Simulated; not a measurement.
# LaTiH3: what a guessed cell relaxes into, part 4 of 4

Where does this trial cell of LaTiH3 go when cell and atoms are let free?

DFT PBE, scalar-relativistic, plane waves, PAW. The steps go on from the part before.

### Step 6. Final relaxation

The end of the coarse run is made exact in the group found at a tolerance of 0.06 Å and reduced to its primitive cell.

input.yaml reads:

```yaml
crystal:
  lattice:
    - [3.3534571844, 0.0, 0.0]
    - [0.0, 3.2225661401, 3.0939819511]
    - [0.0, -3.2225661401, 3.0939819511]
  atoms:
    - { symbol: La, position: [0.5, 0.3366403716, 0.3366403716] }
    - { symbol: Ti, position: [0.0, 0.8598254808, 0.8598254808] }
    - { symbol: H, position: [0.5, 0.7697125789, 0.0646456014] }
    - { symbol: H, position: [0.5, 0.0646456014, 0.7697125789] }
    - { symbol: H, position: [0.0, 0.5761759773, 0.5761759773] }
basis:
  ecutwfc: 420
kpoints:
  mp_grid: { grid: [12, 8, 8] }
hamiltonian:
  xc: pbe
scf:
  occupations: { method: gaussian, width: 0.1 }
output:
  forces: true
  stress: true
  eigenvalues: true
relax:
  adjacent_minimum: "off"
  f_tol: 0.01
  max_steps: 80
  cell: { stress_tol: 0.05 }
```

On the command line:

```
> dft run input.yaml --threads 1 --pin off --max-ram 2560MiB --backend cpu --events-out ev --progress --plain --runs-dir out
```

The log of the run:

```text
Warning: RAYON_NUM_THREADS=1 ignored (pool sized by the plan → 1); use --threads N
Engine: dft, x86_64-unknown-linux-gnu
Pseudopotentials: kind: paw
Pseudopotential: La, paw, valence charge 11, recommended cutoff 420 eV (normal), La.paw
Pseudopotential: Ti, paw, valence charge 12, recommended cutoff 420 eV (normal), Ti.paw
Pseudopotential: H, paw, valence charge 1, recommended cutoff 420 eV (normal), H.paw
Functional definition: PBE
  parameter kappa = 0.804
  parameter beta = 0.06672455060314922
  exchange = pbe_x(kappa = kappa, mu = beta*pi^2/3)
  correlation = pbe_c(beta = beta)
Crystal: 5 atoms, lattice volume = 66.872 Å³
Basis set: ecut = 420 eV, 1319 PW (Γ), exchange–correlation on 48×60×60 points (8 copies of the dense FFT grid, shifted against one another)
Bands: 18, of which v1, the nominal top of the filled ones, is band 13 counted from 1 (12 counted from 0)
Symmetry: 4 space group operations
Space group: Amm2 (ITA 38), of the structure as read, at distance tolerance 4.1e-5 Å
k-points: 147 of 768 (time reversal used)
Non-local potential: La, projectors of the file, l = 0: 3, l = 1: 2, l = 2: 2, l = 3: 3
Non-local potential: Ti, projectors of the file, l = 0: 3, l = 1: 2, l = 2: 3, l = 3: 1
Non-local potential: H, projectors of the file, l = 0: 2, l = 1: 1
PAW form: soft (Blöchl's): semilocal exchange-correlation on the pseudo side does not see the compensation charge
PAW one-centre angular grid: La, 590 points (default); XC on 64 Gauss nodes
PAW one-centre angular grid: Ti, 590 points (default); XC on 64 Gauss nodes
PAW one-centre angular grid: H, 110 points (default); XC on 64 Gauss nodes
Initial density: superposition of atomic densities (neutral atoms: chi_scale 0, normalization atom), corrected by the library's trained network
Initial wavefunctions: pseudopotential atomic-orbital guess
Functional: x = pbe(κ = 0.804, μ = 0.2195149727645171), c = pbe(β = 0.06672455060314922)
SCF iter   1: F=—  HF=-8798.151915 eV  |F-HF|=—  |Δ(HF+E_count)|=         —  Δρ=8.08e-3  dr2=5.78e-2  ethr=1.77e-3  ⟨swp⟩=4.1  Hψ=12130  notcnv=0
preconditioner: auto → Kerker (q_TF=auto, 2.331 Å⁻¹)  [metal: Δε(μ)=0.012 eV  Ē_g=9.232 eV  σ=0.100 eV  W_gap=0.07  n_scr=10 (ndim 8)  ℏωp=18.2 eV  f_vac=0.000  D(μ)=3.46/eV (n_scr^D=30)]
SCF iter   2: F=—  HF=-8798.145614 eV  |F-HF|=—  |Δ(HF+E_count)|=   6.30e-3  Δρ=3.15e-3  dr2=7.57e-3  ethr=2.22e-4  ⟨swp⟩=2.1  Hψ=4353  notcnv=0  defer=23
SCF iter   3: F=—  HF=-8798.144989 eV  |F-HF|=—  |Δ(HF+E_count)|=   6.25e-4  Δρ=8.86e-4  dr2=6.75e-4  ethr=2.91e-5  ⟨swp⟩=1.9  Hψ=3111  notcnv=0  defer=23
SCF iter   4: F=—  HF=-8798.145009 eV  |F-HF|=—  |Δ(HF+E_count)|=   2.06e-5  Δρ=1.96e-4  dr2=3.42e-5  ethr=2.59e-6  ⟨swp⟩=2.0  Hψ=4087  notcnv=0  defer=23
SCF iter   5: F=—  HF=-8798.145043 eV  |F-HF|=—  |Δ(HF+E_count)|=   3.40e-5  Δρ=5.35e-5  dr2=1.71e-6  ethr=1.32e-7  ⟨swp⟩=2.0  Hψ=3679  notcnv=0  defer=23
SCF iter   6: F=—  HF=-8798.145044 eV  |F-HF|=—  |Δ(HF+E_count)|=   7.48e-7  Δρ=1.16e-5  dr2=1.07e-7  ethr=6.56e-9  ⟨swp⟩=2.3  Hψ=3860  notcnv=0  defer=23
SCF iter   7: F=-8798.145044 eV  HF=-8798.145044 eV  |F-HF|=3.70e-9  |Δ(HF+E_count)|=   2.52e-8  Δρ=2.99e-6  dr2=8.11e-9  ethr=3.85e-10  ⟨swp⟩=7.6  Hψ=12063  notcnv=0
SCF 1 converged in 7 iterations: F = -8798.145044 eV  dr2 = 8.11e-9
relax step   1: F+E_penalty+E_count = -8798.14504418 eV  Δ(F+E_penalty+E_count) = +0.000e0 eV  max|allowed force component| = 8.258e-2 eV/Å  Δτ_max = 0.0000 Å  P = -0.167 GPa  Ω = 66.872 Å³  (7 SCF iters, dr2 threshold 1.00e-7 eV, accepted)
Crystal: 5 atoms, lattice volume = 65.659 Å³
Basis set: ecut = 420 eV, 1311 PW (Γ), exchange–correlation on 48×60×60 points (8 copies of the dense FFT grid, shifted against one another)
Initial density: handed on by an earlier stage of this run
Initial wavefunctions: those handed on with the density
iter 1 solved again at ethr=3.19e-4 eV; its pass at ethr=3.10e-3 eV (dr2=8.29e-2 eV) is discarded
SCF iter   1: F=—  HF=-8798.149048 eV  |F-HF|=—  |Δ(HF+E_count)|=         —  Δρ=8.38e-3  dr2=8.28e-2  ethr=3.19e-4  ⟨swp⟩=1.0  Hψ=21519  notcnv=0
preconditioner: auto → Kerker (q_TF=auto, 2.338 Å⁻¹)  [metal: Δε(μ)=0.002 eV  Ē_g=9.236 eV  σ=0.100 eV  W_gap=0.01  n_scr=10 (ndim 8)  ℏωp=18.3 eV  f_vac=0.000  D(μ)=4.18/eV (n_scr^D=38)]
SCF iter   2: F=—  HF=-8798.135401 eV  |F-HF|=—  |Δ(HF+E_count)|=   1.36e-2  Δρ=4.29e-3  dr2=2.57e-2  ethr=3.18e-4  ⟨swp⟩=1.0  Hψ=2646  notcnv=0
SCF iter   3: F=—  HF=-8798.128989 eV  |F-HF|=—  |Δ(HF+E_count)|=   6.41e-3  Δρ=8.36e-4  dr2=9.80e-4  ethr=9.89e-5  ⟨swp⟩=2.1  Hψ=3878  notcnv=0
SCF iter   4: F=—  HF=-8798.128804 eV  |F-HF|=—  |Δ(HF+E_count)|=   1.85e-4  Δρ=3.12e-4  dr2=7.62e-5  ethr=3.77e-6  ⟨swp⟩=2.2  Hψ=3905  notcnv=0
SCF iter   5: F=—  HF=-8798.128825 eV  |F-HF|=—  |Δ(HF+E_count)|=   2.07e-5  Δρ=8.44e-5  dr2=4.91e-6  ethr=2.93e-7  ⟨swp⟩=2.1  Hψ=4116  notcnv=0
SCF iter   6: F=-8798.128826 eV  HF=-8798.128826 eV  |F-HF|=4.75e-8  |Δ(HF+E_count)|=   6.47e-7  Δρ=2.35e-5  dr2=3.61e-7  ethr=1.64e-9  ⟨swp⟩=5.9  Hψ=15025  notcnv=0
SCF 2 converged in 6 iterations: F = -8798.128826 eV  dr2 = 3.61e-7
relax step   2: F+E_penalty+E_count = -8798.12882564 eV  Δ(F+E_penalty+E_count) = +1.622e-2 eV  max|allowed force component| = 3.217e-1 eV/Å  Δτ_max = 0.0873 Å  P = +0.596 GPa  Ω = 65.659 Å³  energy of the carried Pulay correction = +7.248e-4 eV  (6 SCF iters, dr2 threshold 4.26e-7 eV, rejected (line search))
Crystal: 5 atoms, lattice volume = 66.629 Å³
iter 1 solved again at ethr=1.74e-4 eV; its pass at ethr=3.10e-3 eV (dr2=4.54e-2 eV) is discarded
SCF iter   1: F=—  HF=-8798.158712 eV  |F-HF|=—  |Δ(HF+E_count)|=         —  Δρ=6.24e-3  dr2=4.47e-2  ethr=1.74e-4  ⟨swp⟩=1.0  Hψ=21111  notcnv=0
preconditioner: auto → Kerker (q_TF=auto, 2.332 Å⁻¹)  [metal: Δε(μ)=0.012 eV  Ē_g=9.220 eV  σ=0.100 eV  W_gap=0.07  n_scr=10 (ndim 8)  ℏωp=18.2 eV  f_vac=0.000  D(μ)=3.57/eV (n_scr^D=34)]
SCF iter   2: F=—  HF=-8798.151151 eV  |F-HF|=—  |Δ(HF+E_count)|=   7.56e-3  Δρ=3.32e-3  dr2=1.58e-2  ethr=1.72e-4  ⟨swp⟩=1.0  Hψ=2646  notcnv=0
SCF iter   3: F=—  HF=-8798.147066 eV  |F-HF|=—  |Δ(HF+E_count)|=   4.09e-3  Δρ=5.73e-4  dr2=4.49e-4  ethr=6.06e-5  ⟨swp⟩=2.0  Hψ=3262  notcnv=0
SCF iter   4: F=—  HF=-8798.146991 eV  |F-HF|=—  |Δ(HF+E_count)|=   7.51e-5  Δρ=2.27e-4  dr2=3.56e-5  ethr=1.73e-6  ⟨swp⟩=2.2  Hψ=3795  notcnv=0
SCF iter   5: F=—  HF=-8798.147046 eV  |F-HF|=—  |Δ(HF+E_count)|=   5.53e-5  Δρ=6.19e-5  dr2=2.90e-6  ethr=1.37e-7  ⟨swp⟩=2.1  Hψ=4249  notcnv=0
SCF iter   6: F=—  HF=-8798.147048 eV  |F-HF|=—  |Δ(HF+E_count)|=   2.03e-6  Δρ=1.87e-5  dr2=2.39e-7  ethr=1.11e-8  ⟨swp⟩=2.2  Hψ=3801  notcnv=0
SCF iter   7: F=—  HF=-8798.147048 eV  |F-HF|=—  |Δ(HF+E_count)|=   3.08e-8  Δρ=4.37e-6  dr2=1.28e-8  ethr=9.20e-10  ⟨swp⟩=2.3  Hψ=4297  notcnv=0
SCF iter   8: F=—  HF=-8798.147048 eV  |F-HF|=—  |Δ(HF+E_count)|=   2.05e-9  Δρ=1.27e-6  dr2=8.54e-10  ethr=4.92e-11  ⟨swp⟩=2.0  Hψ=4496  notcnv=0
SCF iter   9: F=—  HF=-8798.147048 eV  |F-HF|=—  |Δ(HF+E_count)|=  5.28e-11  Δρ=3.65e-7  dr2=7.55e-11  ethr=3.29e-12  ⟨swp⟩=2.0  Hψ=4463  notcnv=0
SCF iter  10: F=-8798.147048 eV  HF=-8798.147048 eV  |F-HF|=1.82e-12  |Δ(HF+E_count)|=  2.00e-11  Δρ=9.56e-8  dr2=6.61e-12  ethr=1.00e-12  ⟨swp⟩=5.8  Hψ=10694  notcnv=0
the search or the solves at the SCF's close seem to have found levels that the self-consistency loop had missed (the run counts 1). By its estimate they hold under 1e-12 electrons; where the run keeps them, the occupations were computed again with them
SCF 3 converged in 10 iterations: F = -8798.147048 eV  dr2 = 6.61e-12
relax step   3: F+E_penalty+E_count = -8798.14704840 eV  Δ(F+E_penalty+E_count) = -2.004e-3 eV  max|allowed force component| = 5.070e-3 eV/Å  Δτ_max = 0.0192 Å  P = -0.036 GPa  Ω = 66.629 Å³  energy of the carried Pulay correction = +1.442e-4 eV  (10 SCF iters, accepted)
Crystal: 5 atoms, lattice volume = 66.578 Å³
iter 1 solved again at ethr=2.93e-7 eV; its pass at ethr=3.10e-3 eV (dr2=7.62e-5 eV) is discarded
SCF iter   1: F=—  HF=-8798.147094 eV  |F-HF|=—  |Δ(HF+E_count)|=         —  Δρ=2.50e-4  dr2=8.42e-5  ethr=2.93e-7  ⟨swp⟩=2.0  Hψ=19948  notcnv=0
preconditioner: auto → Kerker (q_TF=auto, 2.333 Å⁻¹)  [metal: Δε(μ)=0.020 eV  Ē_g=9.216 eV  σ=0.100 eV  W_gap=0.11  n_scr=10 (ndim 8)  ℏωp=18.2 eV  f_vac=0.000  D(μ)=3.59/eV (n_scr^D=34)]
SCF iter   2: F=—  HF=-8798.147134 eV  |F-HF|=—  |Δ(HF+E_count)|=   3.96e-5  Δρ=1.31e-4  dr2=2.45e-5  ethr=2.93e-7  ⟨swp⟩=1.0  Hψ=2651  notcnv=0
SCF iter   3: F=—  HF=-8798.147127 eV  |F-HF|=—  |Δ(HF+E_count)|=   6.84e-6  Δρ=3.54e-5  dr2=1.70e-6  ethr=9.41e-8  ⟨swp⟩=2.1  Hψ=3573  notcnv=0
SCF iter   4: F=—  HF=-8798.147125 eV  |F-HF|=—  |Δ(HF+E_count)|=   1.53e-6  Δρ=9.86e-6  dr2=7.77e-8  ethr=6.56e-9  ⟨swp⟩=2.0  Hψ=4221  notcnv=0
iter 5 did not close the SCF: its close was put off for the readings that it lacked (scf_convergence_deferred on its scf_iter line)
SCF iter   5: F=-8798.147125 eV  HF=-8798.147125 eV  |F-HF|=2.00e-10  |Δ(HF+E_count)|=   7.29e-9  Δρ=2.58e-6  dr2=3.93e-9  ethr=2.99e-10  ⟨swp⟩=2.0  Hψ=3556  notcnv=0
SCF iter   6: F=-8798.147125 eV  HF=-8798.147125 eV  |F-HF|=3.64e-12  |Δ(HF+E_count)|=  9.08e-10  Δρ=6.34e-7  dr2=2.39e-10  ethr=1.51e-11  ⟨swp⟩=3.0  Hψ=9445  notcnv=0
SCF 4 converged in 6 iterations: F = -8798.147125 eV  dr2 = 2.39e-10
relax step   4: F+E_penalty+E_count = -8798.14712530 eV  Δ(F+E_penalty+E_count) = -7.690e-5 eV  max|allowed force component| = 4.657e-3 eV/Å  Δτ_max = 0.0022 Å  P = -0.000 GPa  Ω = 66.578 Å³  energy of the carried Pulay correction = +1.742e-4 eV  (6 SCF iters, dr2 threshold 2.02e-8 eV, accepted)
Initial wavefunctions: pseudopotential atomic-orbital guess (no wavefunctions were taken with the density)
iter 1 solved again at ethr=5.88e-8 eV; its pass at ethr=3.10e-3 eV (dr2=1.53e-5 eV) is discarded
SCF iter   1: F=—  HF=-8798.146893 eV  |F-HF|=—  |Δ(HF+E_count)|=         —  Δρ=4.33e-5  dr2=3.79e-8  ethr=5.88e-8  ⟨swp⟩=3.5  Hψ=19985  notcnv=0
preconditioner: auto → Kerker (q_TF=auto, 2.333 Å⁻¹)  [metal: Δε(μ)=0.019 eV  Ē_g=9.216 eV  σ=0.100 eV  W_gap=0.11  n_scr=10 (ndim 8)  ℏωp=18.2 eV  f_vac=0.000  D(μ)=3.58/eV (n_scr^D=34)]
SCF iter   2: F=—  HF=-8798.146952 eV  |F-HF|=—  |Δ(HF+E_count)|=   5.89e-5  Δρ=2.20e-5  dr2=9.97e-9  ethr=1.46e-10  ⟨swp⟩=2.1  Hψ=4604  notcnv=0
SCF iter   3: F=—  HF=-8798.146954 eV  |F-HF|=—  |Δ(HF+E_count)|=   2.22e-6  Δρ=1.10e-6  dr2=4.55e-10  ethr=3.84e-11  ⟨swp⟩=2.0  Hψ=3371  notcnv=0
iter 4 did not close the SCF: its close was put off for the readings that it lacked (scf_convergence_deferred on its scf_iter line)
SCF iter   4: F=-8798.146954 eV  HF=-8798.146954 eV  |F-HF|=5.28e-11  |Δ(HF+E_count)|=   2.64e-9  Δρ=2.78e-7  dr2=3.42e-11  ethr=1.75e-12  ⟨swp⟩=2.1  Hψ=4339  notcnv=0
iter 5 did not close the SCF: its close was put off for the readings that it lacked (scf_convergence_deferred on its scf_iter line)
SCF iter   5: F=-8798.146954 eV  HF=-8798.146954 eV  |F-HF|=3.64e-12  |Δ(HF+E_count)|=  6.55e-11  Δρ=7.29e-8  dr2=3.42e-12  ethr=1.00e-12  ⟨swp⟩=1.0  Hψ=2646  notcnv=0
iter 6 did not close the SCF: its close was put off for the readings that it lacked (scf_convergence_deferred on its scf_iter line)
SCF iter   6: F=-8798.146954 eV  HF=-8798.146954 eV  |F-HF|=3.64e-12  |Δ(HF+E_count)|=  3.64e-12  Δρ=1.52e-8  dr2=2.02e-13  ethr=1.00e-12  ⟨swp⟩=1.0  Hψ=2646  notcnv=0
iter 7 did not close the SCF: its close was put off for the readings that it lacked (scf_convergence_deferred on its scf_iter line)
SCF iter   7: F=-8798.146954 eV  HF=-8798.146954 eV  |F-HF|=1.82e-12  |Δ(HF+E_count)|=  3.64e-12  Δρ=4.91e-9  dr2=1.25e-14  ethr=1.00e-12  ⟨swp⟩=1.0  Hψ=2646  notcnv=0
SCF iter   8: F=-8798.146954 eV  HF=-8798.146954 eV  |F-HF|=0.00e0  |Δ(HF+E_count)|=    0.00e0  Δρ=1.25e-9  dr2=6.53e-16  ethr=1.00e-12  ⟨swp⟩=2.2  Hψ=6470  notcnv=0
SCF 5 converged in 8 iterations: F = -8798.146954 eV  dr2 = 6.53e-16
relax step   5: F+E_penalty+E_count = -8798.14695378 eV  Δ(F+E_penalty+E_count) = +1.715e-4 eV  max|allowed force component| = 4.644e-3 eV/Å  Δτ_max = 0.0000 Å  P = -0.002 GPa  Ω = 66.578 Å³  stress off target by 2.06e-2 GPa  SCF on the basis re-selected at this cell (its energy is not comparable with the rows above)  (8 SCF iters)
basis re-selected at this cell: Δ(F+E_penalty+E_count) = +1.715e-4 eV, ΔP = -0.002 GPa vs the last step (what re-selecting the basis moved, of the pressure what is left beyond the Pulay correction that the steps carried, after the strain that the cell walked since its last selection, with what the two solves' SCF thresholds leave and, on support functions, any second-order correction that the steps lacked; it is no measure of the basis error at this ecutwfc). This SCF's stress stands 2.06e-2 GPa from its target on what of the cell is left free (relax.cell.stress_tol is 5.00e-2 GPa) and its largest allowed force component is 4.64e-3 eV/Å (relax.f_tol is 1.00e-2 eV/Å): within both
SCF converged after 8 iterations
Free energy (F): -8798.146954 eV
Harris-Foulkes:  -8798.146954 eV  (|F-HF|=0.00e0)
Internal energy: -8798.129034 eV  (E = F + TS)
E sigma→0 (E₀):  -8798.137994 eV
Entropy (-TS):   -0.017920 eV (-3.584 meV/atom)
Fermi energy:    9.736856 eV
--- Per-component energies (eV) ---
  E_band       = -255.233814
  E_kinetic    = 506.037982
  E_local      = -1463.265431  (includes V_loc(G=0)·N_el)
  E_nonlocal   = 108.761752
  E_hartree    = 567.224197
  E_xc         = -263.928511
  E_vxc        = -304.632885  (∫ρ·V_xc dr)
  E_paw        = -6465.864599  (= ΣΔE_a)
  E_vpaw       = -236.580156  (= ΣTr[D̂ρ^β])
  E_aug_tail   = -0.003470  (compensation charges beyond the density's cutoff)
  E_ewald      = -1787.090954
  E_smearing   = -0.017920  (= −TS)
  E_closure    = 0.000000  (closes the sum)
  Σ components = -8798.146954   (vs F -8798.146954, Δ=0.00e0)
--- Forces (eV/Å), atoms counted from 1 ---
  atom   1  La     0.00000000     0.00000000     0.00019972
  atom   2  Ti    -0.00000000     0.00000000    -0.00464406
  atom   3  H      0.00000000     0.00101717     0.00312677
  atom   4  H      0.00000000    -0.00101717     0.00312677
  atom   5  H     -0.00000000     0.00000000    -0.00180913
  max |Σ_I F_I| component: 6.48e-8 eV/Å
--- Stress (GPa, compression-positive) ---
       -0.002968      -0.000000      -0.000000
       -0.000000       0.017969      -0.000000
       -0.000000      -0.000000      -0.020630
  P = ⅓ Tr σ = -0.0019 GPa (-0.019 kbar)
--- Band table (eV; the first three rows and the last of 147) ---
  k-point 0: bands = ["-47.4244", "-23.7491", "-23.6466", "-23.6427", "-22.8272", "-6.6093", "-6.4914", "-5.7144", "2.2108", "5.2806", "6.4838", "8.9227", "9.3770", "10.2843", "10.7419", "10.8028", "10.8179", "11.6753"]
  k-point 1: bands = ["-47.4243", "-23.7497", "-23.6480", "-23.6426", "-22.8239", "-6.6324", "-6.5066", "-5.7133", "2.3558", "5.2786", "6.4592", "8.7460", "9.5386", "10.2332", "10.7315", "10.7671", "10.8074", "11.6705"]
  k-point 2: bands = ["-47.4243", "-23.7512", "-23.6512", "-23.6426", "-22.8161", "-6.7077", "-6.5212", "-5.7105", "2.7420", "5.2438", "6.3219", "8.6651", "9.6103", "10.2070", "10.5573", "10.7096", "10.8167", "11.6814"]
  k-point 146: bands = ["-47.4158", "-23.7580", "-23.7369", "-23.6377", "-22.5747", "-7.5939", "-6.4430", "-6.4390", "4.5575", "5.1372", "6.1088", "8.4053", "9.3686", "9.4801", "10.4236", "10.9550", "11.8218", "11.9695"]
--- Relaxed structure (4 steps of the walk, 3 accepted, 1 SCFs on fresh bases) ---
  F+E_penalty+E_count = -8798.14695378 eV   max|allowed force component| = 4.644e-3 eV/Å   (the final SCF, on the basis selected at the relaxed cell)
  cell:  # Å, volume = 66.5783 Å³
    - [3.3419425060359167, 0.0, 0.0]
    - [0.0, 3.230736743160301, 3.0832012340815043]
    - [0.0, -3.230736743160301, 3.0832012340815043]
  atoms:
    - { symbol: La, position: [0.49999999999999994, 0.3331772688494955, 0.3331772688494955] }
    - { symbol: Ti, position: [0.0, 0.8613958848263185, 0.8613958848263185] }
    - { symbol: H, position: [0.49999999999999994, 0.7691664514523813, 0.0665919139052425] }
    - { symbol: H, position: [0.49999999999999994, 0.0665919139052425, 0.7691664514523813] }
    - { symbol: H, position: [0.0, 0.5766684909665626, 0.5766684909665626] }
```

Wall time 7.7 min (1 thread of Intel Xeon at 2.50GHz (Skylake/Cascade Lake), shared host); peak memory 0.54 GiB.

Relaxation path:

```csv
step,E - E(step 1) (eV/cell),largest force component (eV/Å),pressure (GPa),volume (Å³)
1,0.0000,0.0826,-0.17,66.87
2,0.0162,0.3217,0.60,65.66
3,-0.0020,0.0051,-0.04,66.63
4,-0.0021,0.0047,0.00,66.58
5,-0.0019,0.0046,0.00,66.58
```

Step 1 is the start. Step 5 repeats the geometry before it on a plane-wave basis chosen anew for that cell, so its energy need not be comparable with the rows above. Step 2 was tried and not accepted.

Lengths and angles in the start's conventional setting:

|  | before | after | change |
| --- | --- | --- | --- |
| a (Å) | 3.353 | 3.342 | -0.3 % |
| b (Å) | 6.445 | 6.461 | +0.3 % |
| c (Å) | 6.188 | 6.166 | -0.3 % |
| volume (Å³/atom) | 13.37 | 13.32 | -0.4 % |
| shortest distance (Å) | 1.755 | 1.756 | 0.0 % |
| space group (0.01 Å) | Amm2 | Amm2 | same |

Forces and stress were held to the start's 4 operations: a distortion of lower symmetry was not tested.

### Step 7. Variant: mp_grid.grid [15, 10, 10], xc pbesol, ecutwfc left out

input.yaml reads:

```yaml
crystal:
  lattice:
    - [3.341942506, 0.0, 0.0]
    - [0.0, 3.2307367432, 3.0832012341]
    - [0.0, -3.2307367432, 3.0832012341]
  atoms:
    - { symbol: La, position: [0.5, 0.3331772688, 0.3331772688] }
    - { symbol: Ti, position: [0.0, 0.8613958848, 0.8613958848] }
    - { symbol: H, position: [0.5, 0.7691664515, 0.0665919139] }
    - { symbol: H, position: [0.5, 0.0665919139, 0.7691664515] }
    - { symbol: H, position: [0.0, 0.576668491, 0.576668491] }
kpoints:
  mp_grid: { grid: [15, 10, 10] }
hamiltonian:
  xc: pbesol
scf:
  occupations: { method: gaussian, width: 0.1 }
output:
  forces: true
  eigenvalues: true
  stress: true
```

On the command line:

```
> dft run input.yaml --threads 1 --pin off --max-ram 2560MiB --backend cpu --events-out ev --progress --plain --runs-dir out
```

The log of the run (excerpt; [...] marks lines left out):

```text
Warning: RAYON_NUM_THREADS=1 ignored (pool sized by the plan → 1); use --threads N
[...]
[... 4 set-up lines as earlier in the session ...]
Functional definition: PBEsol
[...]
Crystal: 5 atoms, lattice volume = 66.578 Å³
[...]
  atom   5  H      0.00000000     0.00000000    -0.01991793
[...]
--- Stress (GPa, compression-positive) ---
       -3.103586       0.000000       0.000000
        0.000000      -2.674934       0.000000
        0.000000       0.000000      -2.719259
  P = ⅓ Tr σ = -2.8326 GPa (-28.326 kbar)
--- Band table (eV; the first three rows and the last of 248) ---
  k-point 0: bands = ["-47.3237", "-23.7522", "-23.6469", "-23.6416", "-22.9152", "-6.6826", "-6.5691", "-5.7791", "2.1034", "5.2210", "6.3979", "8.7820", "9.2620", "10.1252", "10.5942", "10.6690", "10.7004", "11.5567"]
[...]
```

Run time: 90 s. Hardware: 1 thread of Intel Xeon at 2.50GHz (Skylake/Cascade Lake), shared host; peak memory 0.62 GiB.

| run | ending | energy change | pressure (GPa) | gap (eV) | force (eV/Å) | cycles | time |
| --- | --- | --- | --- | --- | --- | --- | --- |
| step 6 | converged | - | 0.0 | 0.00 | 0.00 | - | 7.7 min |
| variant | converged | not comparable | -2.8 | 0.00 | 0.04 | 7 | 90 s |

After a change of functional the difference of the totals has no physical meaning; the pressure goes from 0.0 to -2.8 GPa and the largest force goes from 0.00 to 0.04 eV/Å. The k-point mesh changed too.

### Step 8. Outcome

What follows sums up all 4 parts. Changes of volume or cell count from the first structure of part 1.

```
                                                              quantity                                                                      value
                                symmetry at the end (tolerance 0.05 Å)                                                  space group Amm2 (No. 38)
                                                     conventional cell  a = 3.342 Å, b = 6.461 Å, c = 6.166 Å, α = 90.00°, β = 90.00°, γ = 90.00°
                                                                volume                                                              13.32 Å³/atom
energy over the elements (uncorrected; H, N, O, F and Cl as molecules)                                                              -0.15 eV/atom
                                                       gap on the mesh                                                               none (metal)
```

The space group Amm2 (No. 38) is kept, and the volume per atom grows by 1.7 % from the first guess. It lies below the elements, which doesn't yet make it stable: competing phases were not computed in this session. No finished test with a distortion of lower symmetry is shown, so the end may be a saddle point. The runs treat La without spin-orbit coupling. Other magnetic orders were not searched.
